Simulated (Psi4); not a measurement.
**BiH2F (SMILES [H][Bi]([H])[F]): MN15/def2-QZVPPD (density fitting, core potential, sweep point 7)**

Aim: the vertical ionisation energy of BiH2F at MN15/def2-QZVPPD (density fitting, core potential, sweep point 7), from 2 runs. 

The calculation is run with Psi4 1.11.

## 1. The system as given

BiH2F: 4 atoms, total charge 0, spin state singlet. SMILES: `[H][Bi]([H])[F]`. Geometry: a GFN2-xTB relaxation, a rough one for these elements and not checked as a minimum.

Bond lengths: Bi1–F4 2.086 Å, Bi1–H2 1.769 Å, Bi1–H3 1.768 Å. Angles: H2–Bi1–F4 90.5°, H3–Bi1–F4 90.5°, H2–Bi1–H3 87.9°.

## 2. The energy at MN15/def2-QZVPPD (density fitting, core potential, sweep point 7)

File job.in:

```
memory 1600 mb

molecule {
  Bi     0.05744767     0.12526994     1.53912524
  H      2.76508506     0.08704079    -0.41953810
  H     -1.21035069     2.47998208    -0.46404115
  F     -1.61218205    -2.69229281    -0.65554599
  units bohr
  symmetry c1
}

set globals {
  basis                def2-QZVPPD
  puream               true
  scf_type             df
  dft_radial_points    99
  dft_spherical_points 590
}

energy('mn15')
```

On the command line:

```bash
psi4 -n 1 job.in job.out
```

job.out:

```text
[...]
    !!!  WARNING: ECP capability is in beta. Please check occupations closely.  !!!
[...]
  Running in c1 symmetry.
[...]
  Nuclear repulsion =   69.954017730922374
[...]
  Multiplicity = 1
[...]
  Nalpha       = 17
  Nbeta        = 17
[...]
    Number of basis functions: 220
[...]
   @DF-RKS iter   1:  -315.00712825413945   -1.68613e+00   4.16777e-03 DIIS/ADIIS
[...]
   @DF-RKS iter   8:  -315.25584863111379   -1.44776e-07   4.99779e-07 DIIS
[...]
    Orbital Energies [Eh]
    ---------------------
    Doubly Occupied:
       1A    -24.274105     2A     -5.887411     3A     -3.672933
       4A     -3.667744     5A     -3.664504     6A     -1.157760
       7A     -1.116134     8A     -1.113063     9A     -1.112553
      10A     -1.107889    11A     -1.083839    12A     -0.687242
      13A     -0.429766    14A     -0.423857    15A     -0.416852
      16A     -0.359466    17A     -0.329004
[...]
  @DF-RKS Final Energy:  -315.25584863111379
   => Energetics <=
    Nuclear Repulsion Energy =             69.9540177309223736
    One-Electron Energy =                -653.1838663262662976
    Two-Electron Energy =                 284.0538308675664894
    DFT Exchange-Correlation Energy =     -16.0798309033363509
    Empirical Dispersion Energy =           0.0000000000000000
    VV10 Nonlocal Energy =                  0.0000000000000000
    Total Energy =                       -315.2558486311137926
[...]
 Multipole Moments:
 ------------------------------------------------------------------------------------
     Multipole            Electronic (a.u.)      Nuclear  (a.u.)        Total (a.u.)
 ------------------------------------------------------------------------------------
 L = 1.  Multiply by 2.5417464519 to convert [e a0] to [Debye]
 Dipole X            :          9.6504596           -9.1121442            0.5383154
 Dipole Y            :         16.3907816          -15.4735043            0.9172773
 Dipole Z            :         18.1022282          -16.9598178            1.1424104
 Magnitude           :                                                    1.5608596
[...]
```

Run time: 45 s. Hardware: 1 thread of Intel Xeon Platinum 8488C (Sapphire Rapids), shared host; peak memory 1.3 GiB.

## 3. The doublet cation

File input.inp:

```
memory 1600 MB

molecule molecule1 {
  1 2
  Bi     0.05744767     0.12526994     1.53912524
  H      2.76508506     0.08704079    -0.41953810
  H     -1.21035069     2.47998208    -0.46404115
  F     -1.61218205    -2.69229281    -0.65554599
  units bohr
  symmetry c1
}

set reference uks
set puream true
set scf_type df
set dft_radial_points 99
set dft_spherical_points 590
set maxiter 150

energy_value, wavefunction = energy('mn15/def2-QZVPPD', return_wfn=True)
```

On the command line:

```bash
psi4 input.inp input.out -n 1
```

input.out:

```text
[...]
    !!!  WARNING: ECP capability is in beta. Please check occupations closely.  !!!
[...]
  Running in c1 symmetry.
[...]
  Nuclear repulsion =   69.954017730922374
[...]
  Multiplicity = 2
[...]
  Nalpha       = 17
  Nbeta        = 16
[...]
    Number of basis functions: 220
[...]
   @DF-UKS iter   1:  -314.71522614699353   -1.39422e+00   3.61689e-03 DIIS/ADIIS
[...]
   @DF-UKS iter  10:  -314.86052114862832   -2.36766e-07   7.03766e-07 DIIS
[...]
   @S^2 Observed:                7.591706626E-01
[...]
    Orbital Energies [Eh]
    ---------------------
    Alpha Occupied:
       1A    -24.542483     2A     -6.174489     3A     -3.957733
       4A     -3.956937     5A     -3.952597     6A     -1.429696
       7A     -1.404018     8A     -1.401267     9A     -1.397583
      10A     -1.396453    11A     -1.354082    12A     -0.965781
      13A     -0.691846    14A     -0.678219    15A     -0.672210
      16A     -0.627304    17A     -0.610097
    Alpha Virtual:
      18A     -0.294581    19A     -0.236579    20A     -0.209004
      21A     -0.097056    22A     -0.076847    23A     -0.071231
      24A     -0.065543    25A     -0.047878    26A     -0.043818
[...]
  @DF-UKS Final Energy:  -314.86052114862832
   => Energetics <=
    Nuclear Repulsion Energy =             69.9540177309223736
    One-Electron Energy =                -643.8855621526408868
    Two-Electron Energy =                 274.9602356939627725
    DFT Exchange-Correlation Energy =     -15.8892124208725782
    Empirical Dispersion Energy =           0.0000000000000000
    VV10 Nonlocal Energy =                  0.0000000000000000
    Total Energy =                       -314.8605211486283224
[...]
 Multipole Moments:
 ------------------------------------------------------------------------------------
     Multipole            Electronic (a.u.)      Nuclear  (a.u.)        Total (a.u.)
 ------------------------------------------------------------------------------------
 L = 1.  Multiply by 2.5417464519 to convert [e a0] to [Debye]
 Dipole X            :          9.7689645           -9.1121442            0.6568203
 Dipole Y            :         16.5773482          -15.4735043            1.1038439
 Dipole Z            :         17.6142580          -16.9598178            0.6544402
 Magnitude           :                                                    1.4415881
[...]
```

Wall time 89 s (1 thread of Intel Xeon Platinum 8488C (Sapphire Rapids), shared host); peak memory 1.3 GiB.

## 4. Summary of results

Level: MN15/def2-QZVPPD (density fitting, core potential, sweep point 7).

| quantity | value |
| --- | --- |
| singlet BiH2F: total energy | -315.25585 Eh |
| singlet BiH2F: dipole moment | 3.97 D |
| singlet BiH2F: HOMO energy | -8.95 eV |
| singlet BiH2F: LUMO energy | -1.51 eV |
| singlet BiH2F: HOMO–LUMO gap | 7.44 eV |
| doublet cation: total energy | -314.86052 Eh |
| doublet cation: HOMO energy (highest over α and β) | -16.37 eV |
| doublet cation: LUMO energy (lowest over α and β) | -12.56 eV |
| doublet cation: ⟨S²⟩ | 0.759 |
| vertical ionisation energy (to the doublet cation) | 10.757 eV |

**Reading.** Removing an electron at fixed nuclei costs 10.76 eV (248 kcal/mol). The negative HOMO energy of the first species, 8.95 eV, lies 1.80 eV below that difference.
